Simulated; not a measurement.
# SiHg: one candidate structure, part 2 of 2

Aim: relax SiHg from this start, FeB type (Pnma, No. 62), and see where it ends.

DFT PBE, scalar-relativistic, plane waves, PAW. Earlier steps stand in the parts before.

### 4 Full relaxation

input.yaml reads:

```yaml
crystal:
  lattice:
    - [2.4655832801, -4.8168959322, 0.0]
    - [2.4655832801, 4.8168959322, 0.0]
    - [0.0, 0.0, 3.8846999471]
  atoms:
    - { symbol: Si, position: [0.0718804015, 0.9281195985, 0.75] }
    - { symbol: Si, position: [0.9281195985, 0.0718804015, 0.25] }
    - { symbol: Hg, position: [0.6603630645, 0.3396369355, 0.75] }
    - { symbol: Hg, position: [0.3396369355, 0.6603630645, 0.25] }
basis:
  ecutwfc: 420
kpoints:
  mp_grid: { grid: [10, 10, 12] }
hamiltonian:
  xc: pbe
scf:
  occupations: { method: gaussian, width: 0.1 }
output:
  forces: true
  stress: true
  eigenvalues: true
relax:
  adjacent_minimum: "off"
  f_tol: 0.01
  max_steps: 80
  cell: { stress_tol: 0.05 }
```

Command:

```bash
$ dft run input.yaml --threads 1 --pin off --max-ram 2560MiB --backend cpu --events-out ev --progress --plain --runs-dir out
```

Standard output:

```text
Warning: RAYON_NUM_THREADS=1 ignored (pool sized by the plan → 1); use --threads N
Engine: dft, x86_64-unknown-linux-gnu
Pseudopotentials: kind: paw
Pseudopotential: Si, paw, valence charge 4, recommended cutoff 420 eV (normal), Si.paw
Pseudopotential: Hg, paw, valence charge 20, recommended cutoff 420 eV (normal), Hg.paw
Functional definition: PBE
  parameter kappa = 0.804
  parameter beta = 0.06672455060314922
  exchange = pbe_x(kappa = kappa, mu = beta*pi^2/3)
  correlation = pbe_c(beta = beta)
Crystal: 4 atoms, lattice volume = 92.273 Å³
Basis set: ecut = 420 eV, 1805 PW (Γ), exchange–correlation on 80×80×54 points (8 copies of the dense FFT grid, shifted against one another)
Bands: 29, of which v1, the nominal top of the filled ones, is band 24 counted from 1 (23 counted from 0)
Symmetry: 8 space group operations
Space group: Cmcm (ITA 63), of the structure as read, at distance tolerance 4.5e-5 Å
k-points: 217 of 1200
Non-local potential: Si, projectors of the file, l = 0: 2, l = 1: 2, l = 2: 2
Non-local potential: Hg, projectors of the file, l = 0: 3, l = 1: 2, l = 2: 2, l = 3: 1
PAW form: soft (Blöchl's): semilocal exchange-correlation on the pseudo side does not see the compensation charge
PAW one-centre angular grid: Si, 110 points (default); XC on 64 Gauss nodes
PAW one-centre angular grid: Hg, 590 points (default); XC on 64 Gauss nodes
Initial density: superposition of atomic densities (neutral atoms: chi_scale 0, normalization atom), corrected by the library's trained network
Initial wavefunctions: pseudopotential atomic-orbital guess
Functional: x = pbe(κ = 0.804, μ = 0.2195149727645171), c = pbe(β = 0.06672455060314922)
SCF iter   1: F=—  HF=-28897.560526 eV  |F-HF|=—  |Δ(HF+E_count)|=         —  Δρ=1.90e-3  dr2=4.79e-3  ethr=1.77e-3  ⟨swp⟩=5.8  Hψ=25424  notcnv=0
preconditioner: auto → Kerker (q_TF=auto, 2.447 Å⁻¹)  [metal: Δε(μ)=0.056 eV  Ē_g=8.995 eV  σ=0.100 eV  W_gap=0.29  n_scr=24 (ndim 8)  ℏωp=21.9 eV  f_vac=0.000  D(μ)=0.62/eV (n_scr^D=0)]
SCF iter   2: F=—  HF=-28897.563038 eV  |F-HF|=—  |Δ(HF+E_count)|=   2.51e-3  Δρ=1.12e-3  dr2=1.67e-3  ethr=9.98e-6  ⟨swp⟩=2.1  Hψ=11121  notcnv=0
SCF iter   3: F=—  HF=-28897.562981 eV  |F-HF|=—  |Δ(HF+E_count)|=   5.68e-5  Δρ=2.50e-4  dr2=1.21e-4  ethr=3.47e-6  ⟨swp⟩=2.2  Hψ=9378  notcnv=0
SCF iter   4: F=—  HF=-28897.562969 eV  |F-HF|=—  |Δ(HF+E_count)|=   1.22e-5  Δρ=1.02e-4  dr2=1.68e-5  ethr=2.53e-7  ⟨swp⟩=2.3  Hψ=8004  notcnv=0
SCF iter   5: F=—  HF=-28897.562971 eV  |F-HF|=—  |Δ(HF+E_count)|=   2.23e-6  Δρ=4.26e-5  dr2=2.73e-6  ethr=3.50e-8  ⟨swp⟩=2.9  Hψ=10846  notcnv=0
SCF iter   6: F=—  HF=-28897.562971 eV  |F-HF|=—  |Δ(HF+E_count)|=   3.18e-7  Δρ=1.11e-5  dr2=1.65e-7  ethr=5.68e-9  ⟨swp⟩=2.4  Hψ=9607  notcnv=0
SCF iter   7: F=-28897.562971 eV  HF=-28897.562971 eV  |F-HF|=2.15e-9  |Δ(HF+E_count)|=   6.90e-8  Δρ=2.83e-6  dr2=7.25e-9  ethr=2.08e-10  ⟨swp⟩=7.1  Hψ=24628  notcnv=0
SCF 1 converged in 7 iterations: F = -28897.562971 eV  dr2 = 7.25e-9
relax step   1: F+E_penalty+E_count = -28897.56297135 eV  Δ(F+E_penalty+E_count) = +0.000e0 eV  max|allowed force component| = 6.710e-2 eV/Å  Δτ_max = 0.0000 Å  P = +0.159 GPa  Ω = 92.273 Å³  (7 SCF iters, dr2 threshold 1.00e-7 eV, accepted)
Crystal: 4 atoms, lattice volume = 94.370 Å³
Basis set: ecut = 420 eV, 1877 PW (Γ), exchange–correlation on 80×80×54 points (8 copies of the dense FFT grid, shifted against one another)
Initial density: handed on by an earlier stage of this run
Initial wavefunctions: those handed on with the density
iter 1 solved again at ethr=2.81e-5 eV; its pass at ethr=3.10e-3 eV (dr2=1.35e-2 eV) is discarded
SCF iter   1: F=—  HF=-28897.568918 eV  |F-HF|=—  |Δ(HF+E_count)|=         —  Δρ=3.34e-3  dr2=1.38e-2  ethr=2.81e-5  ⟨swp⟩=1.1  Hψ=33319  notcnv=0
preconditioner: auto → Kerker (q_TF=auto, 2.438 Å⁻¹)  [metal: Δε(μ)=0.031 eV  Ē_g=8.943 eV  σ=0.100 eV  W_gap=0.17  n_scr=24 (ndim 8)  ℏωp=21.6 eV  f_vac=0.000  D(μ)=0.67/eV (n_scr^D=0)]
SCF iter   2: F=—  HF=-28897.566633 eV  |F-HF|=—  |Δ(HF+E_count)|=   2.29e-3  Δρ=1.84e-3  dr2=4.79e-3  ethr=2.81e-5  ⟨swp⟩=1.0  Hψ=6294  notcnv=0
SCF iter   3: F=—  HF=-28897.565798 eV  |F-HF|=—  |Δ(HF+E_count)|=   8.35e-4  Δρ=3.45e-4  dr2=1.13e-4  ethr=9.98e-6  ⟨swp⟩=2.2  Hψ=9553  notcnv=0
SCF iter   4: F=—  HF=-28897.565812 eV  |F-HF|=—  |Δ(HF+E_count)|=   1.33e-5  Δρ=1.19e-4  dr2=4.20e-5  ethr=2.36e-7  ⟨swp⟩=2.0  Hψ=10683  notcnv=0
SCF iter   5: F=—  HF=-28897.565805 eV  |F-HF|=—  |Δ(HF+E_count)|=   6.67e-6  Δρ=4.23e-5  dr2=1.93e-6  ethr=8.76e-8  ⟨swp⟩=2.2  Hψ=9361  notcnv=0
SCF iter   6: F=-28897.565806 eV  HF=-28897.565806 eV  |F-HF|=2.10e-9  |Δ(HF+E_count)|=   1.00e-6  Δρ=1.55e-5  dr2=2.04e-7  ethr=8.33e-10  ⟨swp⟩=6.4  Hψ=26711  notcnv=0
SCF 2 converged in 6 iterations: F = -28897.565806 eV  dr2 = 2.04e-7
relax step   2: F+E_penalty+E_count = -28897.56580592 eV  Δ(F+E_penalty+E_count) = -2.835e-3 eV  max|allowed force component| = 8.994e-2 eV/Å  Δτ_max = 0.0817 Å  P = -0.292 GPa  Ω = 94.370 Å³  energy of the carried Pulay correction = -4.836e-4 eV  (6 SCF iters, dr2 threshold 4.00e-7 eV, accepted)
Crystal: 4 atoms, lattice volume = 93.238 Å³
Basis set: ecut = 420 eV, 1849 PW (Γ), exchange–correlation on 80×80×54 points (8 copies of the dense FFT grid, shifted against one another)
iter 1 solved again at ethr=7.58e-6 eV; its pass at ethr=3.10e-3 eV (dr2=3.64e-3 eV) is discarded
SCF iter   1: F=—  HF=-28897.571550 eV  |F-HF|=—  |Δ(HF+E_count)|=         —  Δρ=1.57e-3  dr2=3.42e-3  ethr=7.58e-6  ⟨swp⟩=1.8  Hψ=32511  notcnv=0
preconditioner: auto → Kerker (q_TF=auto, 2.442 Å⁻¹)  [metal: Δε(μ)=0.050 eV  Ē_g=8.970 eV  σ=0.100 eV  W_gap=0.27  n_scr=24 (ndim 8)  ℏωp=21.8 eV  f_vac=0.000  D(μ)=0.64/eV (n_scr^D=0)]
SCF iter   2: F=—  HF=-28897.571005 eV  |F-HF|=—  |Δ(HF+E_count)|=   5.44e-4  Δρ=8.68e-4  dr2=1.19e-3  ethr=7.13e-6  ⟨swp⟩=1.0  Hψ=6294  notcnv=0
SCF iter   3: F=—  HF=-28897.570756 eV  |F-HF|=—  |Δ(HF+E_count)|=   2.49e-4  Δρ=1.47e-4  dr2=3.87e-5  ethr=2.48e-6  ⟨swp⟩=2.1  Hψ=9328  notcnv=0
SCF iter   4: F=—  HF=-28897.570754 eV  |F-HF|=—  |Δ(HF+E_count)|=   1.96e-6  Δρ=4.63e-5  dr2=4.50e-6  ethr=8.06e-8  ⟨swp⟩=2.0  Hψ=8572  notcnv=0
SCF iter   5: F=—  HF=-28897.570754 eV  |F-HF|=—  |Δ(HF+E_count)|=   1.06e-7  Δρ=1.92e-5  dr2=4.01e-7  ethr=9.37e-9  ⟨swp⟩=2.4  Hψ=9850  notcnv=0
SCF iter   6: F=-28897.570754 eV  HF=-28897.570754 eV  |F-HF|=5.11e-9  |Δ(HF+E_count)|=   1.09e-7  Δρ=5.59e-6  dr2=3.59e-8  ethr=8.33e-10  ⟨swp⟩=5.2  Hψ=25655  notcnv=0
SCF 3 converged in 6 iterations: F = -28897.570754 eV  dr2 = 3.59e-8
relax step   3: F+E_penalty+E_count = -28897.57075399 eV  Δ(F+E_penalty+E_count) = -4.948e-3 eV  max|allowed force component| = 1.046e-1 eV/Å  Δτ_max = 0.0358 Å  P = -0.063 GPa  Ω = 93.238 Å³  energy of the carried Pulay correction = -2.240e-4 eV  (6 SCF iters, dr2 threshold 4.00e-7 eV, accepted)
[... 9 lines left out ...]
relax step   4: F+E_penalty+E_count = -28897.57254517 eV  Δ(F+E_penalty+E_count) = -1.791e-3 eV  max|allowed force component| = 5.271e-2 eV/Å  Δτ_max = 0.0062 Å  P = -0.096 GPa  Ω = 93.502 Å³  energy of the carried Pulay correction = -2.848e-4 eV  (4 SCF iters, dr2 threshold 4.00e-7 eV, accepted)
[... 10 lines left out ...]
relax step   5: F+E_penalty+E_count = -28897.57615848 eV  Δ(F+E_penalty+E_count) = -3.613e-3 eV  max|allowed force component| = 1.122e-2 eV/Å  Δτ_max = 0.0123 Å  P = -0.005 GPa  Ω = 94.107 Å³  energy of the carried Pulay correction = -4.235e-4 eV  (5 SCF iters, dr2 threshold 3.62e-7 eV, accepted)
[... 10 lines left out ...]
relax step   6: F+E_penalty+E_count = -28897.57603240 eV  Δ(F+E_penalty+E_count) = +1.261e-4 eV  max|allowed force component| = 1.574e-2 eV/Å  Δτ_max = 0.0059 Å  P = -0.122 GPa  Ω = 94.425 Å³  energy of the carried Pulay correction = -4.961e-4 eV  (6 SCF iters, dr2 threshold 2.23e-8 eV, rejected (line search))
[... 12 lines left out ...]
relax step   7: F+E_penalty+E_count = -28897.57638600 eV  Δ(F+E_penalty+E_count) = -2.275e-4 eV  max|allowed force component| = 1.233e-3 eV/Å  Δτ_max = 0.0028 Å  P = +0.003 GPa  Ω = 94.215 Å³  energy of the carried Pulay correction = -4.484e-4 eV  (7 SCF iters, accepted)
[... 11 lines left out ...]
relax step   8: F+E_penalty+E_count = -28897.57639842 eV  Δ(F+E_penalty+E_count) = -1.242e-5 eV  max|allowed force component| = 1.236e-3 eV/Å  Δτ_max = 0.0008 Å  P = +0.001 GPa  Ω = 94.273 Å³  energy of the carried Pulay correction = -4.615e-4 eV  (6 SCF iters, accepted)
Initial wavefunctions: pseudopotential atomic-orbital guess (no wavefunctions were taken with the density)
iter 1 solved again at ethr=1.92e-7 eV; its pass at ethr=3.10e-3 eV (dr2=9.23e-5 eV) is discarded
SCF iter   1: F=—  HF=-28897.576436 eV  |F-HF|=—  |Δ(HF+E_count)|=         —  Δρ=2.24e-4  dr2=1.60e-6  ethr=1.92e-7  ⟨swp⟩=3.0  Hψ=42420  notcnv=0
SCF iter   2: F=—  HF=-28897.576796 eV  |F-HF|=—  |Δ(HF+E_count)|=   3.60e-4  Δρ=1.14e-4  dr2=4.14e-7  ethr=3.34e-9  ⟨swp⟩=2.1  Hψ=8167  notcnv=0
SCF iter   3: F=—  HF=-28897.576921 eV  |F-HF|=—  |Δ(HF+E_count)|=   1.25e-4  Δρ=1.86e-6  dr2=7.53e-10  ethr=8.63e-10  ⟨swp⟩=2.0  Hψ=9775  notcnv=0
SCF iter   4: F=—  HF=-28897.576921 eV  |F-HF|=—  |Δ(HF+E_count)|=   7.90e-9  Δρ=4.87e-7  dr2=1.54e-10  ethr=1.00e-12  ⟨swp⟩=6.6  Hψ=29287  notcnv=0
SCF iter   5: F=-28897.576921 eV  HF=-28897.576921 eV  |F-HF|=7.28e-12  |Δ(HF+E_count)|=  4.51e-10  Δρ=1.08e-7  dr2=1.87e-11  ethr=1.00e-12  ⟨swp⟩=4.0  Hψ=21098  notcnv=0
SCF 9 converged in 5 iterations: F = -28897.576921 eV  dr2 = 1.87e-11
relax step   9: F+E_penalty+E_count = -28897.57692097 eV  Δ(F+E_penalty+E_count) = -5.225e-4 eV  max|allowed force component| = 1.048e-3 eV/Å  Δτ_max = 0.0000 Å  P = +0.003 GPa  Ω = 94.273 Å³  stress off target by 1.05e-2 GPa  SCF on the basis re-selected at this cell (its energy is not comparable with the rows above)  (5 SCF iters)
basis re-selected at this cell: Δ(F+E_penalty+E_count) = -5.225e-4 eV, ΔP = +0.002 GPa vs the last step (what re-selecting the basis moved, of the pressure what is left beyond the Pulay correction that the steps carried, after the strain that the cell walked since its last selection, with what the two solves' SCF thresholds leave and, on support functions, any second-order correction that the steps lacked; it is no measure of the basis error at this ecutwfc). This SCF's stress stands 1.05e-2 GPa from its target on what of the cell is left free (relax.cell.stress_tol is 5.00e-2 GPa) and its largest allowed force component is 1.05e-3 eV/Å (relax.f_tol is 1.00e-2 eV/Å): within both
SCF converged after 5 iterations
Free energy (F): -28897.576921 eV
Harris-Foulkes:  -28897.576921 eV  (|F-HF|=7.28e-12)
Internal energy: -28897.574524 eV  (E = F + TS)
E sigma→0 (E₀):  -28897.575723 eV
Entropy (-TS):   -0.002397 eV (-0.599 meV/atom)
Fermi energy:    10.040697 eV
--- Per-component energies (eV) ---
  E_band       = -939.785019
  E_kinetic    = 1286.527462
  E_local      = -6581.318963  (includes V_loc(G=0)·N_el)
  E_nonlocal   = 194.357607
  E_hartree    = 2833.168955
  E_xc         = -551.028664
  E_vxc        = -617.703170  (∫ρ·V_xc dr)
  E_paw        = -20913.573954  (= ΣΔE_a)
  E_vpaw       = -887.987689  (= ΣTr[D̂ρ^β])
  E_aug_tail   = 0.001865  (compensation charges beyond the density's cutoff)
  E_ewald      = -5165.708832
  E_smearing   = -0.002397  (= −TS)
  E_closure    = 0.000000  (closes the sum)
  Σ components = -28897.576921   (vs F -28897.576921, Δ=0.00e0)
--- Forces (eV/Å), atoms counted from 1 ---
  atom   1  Si     0.00000000    -0.00104841     0.00000000
  atom   2  Si     0.00000000     0.00104841     0.00000000
  atom   3  Hg     0.00000000     0.00058232     0.00000000
  atom   4  Hg     0.00000000    -0.00058232     0.00000000
  max |Σ_I F_I| component: 1.08e-19 eV/Å
--- Stress (GPa, compression-positive) ---
       -0.001510       0.000000       0.000000
        0.000000       0.010486       0.000000
        0.000000       0.000000      -0.000857
  P = ⅓ Tr σ = 0.0027 GPa (0.027 kbar)
--- Band table (eV; the first three rows and the last of 217) ---
  k-point 0: bands = ["-105.1476", "-105.1475", "-53.6430", "-53.6404", "-53.5629", "-53.5600", "-53.5441", "-53.5421", "-0.9261", "1.6628", "2.5652", "2.7515", "2.7548", "2.8487", "2.9173", "2.9796", "3.1070", "3.2057", "3.3600", "5.2465", "6.0879", "8.3099", "8.3793", "9.2419", "9.4437", "10.0130", "12.3981", "14.7481", "15.2867"]
  k-point 1: bands = ["-105.1476", "-105.1475", "-53.6429", "-53.6404", "-53.5629", "-53.5600", "-53.5442", "-53.5422", "-0.8654", "1.6606", "2.5537", "2.7384", "2.7710", "2.8363", "2.9325", "2.9863", "3.1246", "3.2030", "3.3573", "5.3169", "5.9761", "8.0558", "8.4155", "9.2846", "9.5365", "10.1011", "12.8705", "13.8883", "14.9065"]
  k-point 2: bands = ["-105.1476", "-105.1475", "-53.6428", "-53.6405", "-53.5627", "-53.5601", "-53.5443", "-53.5425", "-0.6857", "1.6491", "2.5268", "2.7015", "2.7919", "2.8050", "2.9706", "3.0121", "3.1854", "3.1965", "3.3500", "5.5276", "5.5861", "7.7291", "8.5229", "9.3968", "9.6979", "10.3588", "12.8340", "13.5703", "14.0915"]
  k-point 216: bands = ["-105.1475", "-105.1475", "-53.6416", "-53.6416", "-53.5615", "-53.5615", "-53.5442", "-53.5442", "0.9150", "0.9150", "2.6743", "2.6743", "2.9286", "2.9286", "2.9440", "2.9440", "3.2969", "3.2969", "3.8233", "3.8233", "5.7180", "5.7180", "9.3236", "9.3236", "10.3378", "10.3378", "13.3348", "13.3348", "15.4677"]
--- Relaxed structure (8 steps of the walk, 7 accepted, 1 SCFs on fresh bases) ---
  F+E_penalty+E_count = -28897.57692097 eV   max|allowed force component| = 1.048e-3 eV/Å   (the final SCF, on the basis selected at the relaxed cell)
  cell:  # Å, volume = 94.2727 Å³
    - [2.4390082473969112, -5.044293777706528, 0.0]
    - [2.4390082473969112, 5.044293777706528, 0.0]
    - [0.0, 0.0, 3.8312654826401586]
  atoms:
    - { symbol: Si, position: [0.06984737442365607, 0.9301526255763439, 0.75] }
    - { symbol: Si, position: [0.9301526255763439, 0.06984737442365607, 0.24999999999999997] }
    - { symbol: Hg, position: [0.6573273397734158, 0.34267266022658416, 0.75] }
    - { symbol: Hg, position: [0.34267266022658416, 0.6573273397734158, 0.24999999999999997] }
```

It took 2.9 min on 1 thread of Intel Xeon 6975P-C (Granite Rapids), shared host; peak memory 0.71 GiB.

Relaxation path:

| step | energy from step 1 (eV/cell) | largest force component (eV/Å) | pressure (GPa) | volume (Å³) |
| --- | --- | --- | --- | --- |
| 1 | 0.0000 | 0.0671 | 0.16 | 92.27 |
| 2 | -0.0028 | 0.0899 | -0.29 | 94.37 |
| 3 | -0.0078 | 0.1046 | -0.06 | 93.24 |
| 4 | -0.0096 | 0.0527 | -0.10 | 93.50 |
| 5 | -0.0132 | 0.0112 | 0.00 | 94.11 |
| 6 | -0.0131 | 0.0157 | -0.12 | 94.42 |
| 7 | -0.0134 | 0.0012 | 0.00 | 94.22 |
| 8 | -0.0134 | 0.0012 | 0.00 | 94.27 |
| 9 | -0.0140 | 0.0010 | 0.00 | 94.27 |

Step 1 is the start. Step 9 repeats the geometry before it on a plane-wave basis chosen anew for that cell, so its energy need not be comparable with the rows above. Step 6 was tried and not accepted.

Lengths and angles in the start's conventional setting:

|  | before | after | change |
| --- | --- | --- | --- |
| a (Å) | 4.931 | 4.878 | -1.1 % |
| b (Å) | 9.634 | 10.089 | +4.7 % |
| c (Å) | 3.885 | 3.831 | -1.4 % |
| volume (Å³/atom) | 23.07 | 23.57 | +2.2 % |
| shortest distance (Å) | 2.386 | 2.378 | -0.3 % |
| space group (0.01 Å) | Cmcm | Cmcm | same |

Forces and stress were held to the start's 8 operations: a distortion of lower symmetry was not tested.

### 5 Results

This closing draws on all 2 parts. Changes of volume or cell count from the first structure of part 1.

Formation energies count from the elements, computed with the same settings in runs not shown here.

```
                          quantity                                                                       value
               cell (conventional)  a = 4.878 Å, b = 10.089 Å, c = 3.831 Å, α = 90.00°, β = 90.00°, γ = 90.00°
                       space group                                                               Cmcm (No. 63)
                            volume                                                               23.57 Å³/atom
                   gap on the mesh                                                                none (metal)
formation energy from the elements                                                              +0.232 eV/atom
```

**Reading.** The structure ended in another space group than at the start: Pnma to Cmcm. The formation energy of +0.23 eV/atom is positive, so the elements lie lower than this structure; another structure of the compound can lie lower. Spin-orbit coupling is left out for Hg.
